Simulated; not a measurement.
# Sc2NO2: the cost of one run

Method: DFT PBE, scalar-relativistic, plane waves, PAW.

## 1. The starting structure

Symmetry: P-6m2, No. 187, hexagonal system. Conventional cell: a = 3.298 Å, b = 3.298 Å, c = 7.088 Å, α = 90.00°, β = 90.00°, γ = 120.00°. Sc (site symmetry 3m) has 6 O at 2.41 Å and 3 N at 2.81 Å as nearest neighbours. N (site symmetry -6m2) has 6 Sc at 2.81 Å as nearest neighbours. O (site symmetry -6m2) has 3 O at 1.90 Å and 6 Sc at 2.41 Å as nearest neighbours.

Structure file:

```xyz
5
Lattice="3.2981 0.0000 0.0000 -1.6491 2.8562 0.0000 0.0000 0.0000 7.0878" Properties=species:S:1:pos:R:3 pbc="T T T"
Sc    0.0000    0.0000    1.4721
Sc    0.0000    0.0000    5.6157
N     1.6491    0.9521    3.5439
O     0.0000    1.9042    0.0000
O     1.6491    0.9521    0.0000
```

Recipe of the guess: species swapped into a database cell of La2Ni2I (P-6m2, No. 187), with Sc on the La sites, O on the Ni sites and N on the I sites. Lengths come from tabulated atomic sizes and are only a guess.

## 2. The guess as it stands, on a coarse mesh

Input file input.yaml:

```yaml
crystal:
  lattice:
    - [3.29810457, 0.0, 0.0]
    - [-1.64905228, 2.85624234, 0.0]
    - [0.0, 0.0, 7.08783469]
  atoms:
    - { symbol: Sc, position: [0.0, 0.0, 0.20769344] }
    - { symbol: Sc, position: [0.0, 0.0, 0.79230656] }
    - { symbol: "N", position: [0.66666667, 0.33333333, 0.5] }
    - { symbol: O, position: [0.33333333, 0.66666667, 0.0] }
    - { symbol: O, position: [0.66666667, 0.33333333, 0.0] }
basis:
  ecutwfc: 420
kpoints:
  mp_grid: { grid: [6, 6, 4] }
hamiltonian:
  xc: pbe
scf:
  occupations: { method: gaussian, width: 0.1 }
  lower_state_search: "off"
output:
  forces: true
  stress: true
  eigenvalues: true
```

Launch:

```sh
> dft run input.yaml --threads 1 --pin off --max-ram 2560MiB --backend cpu --events-out ev --progress --plain --runs-dir out
```

What time and memory should one allow on 1 thread of AMD EPYC 9R45 (Zen 5), shared host?

About 1 s, with a peak of 0.38 GiB.
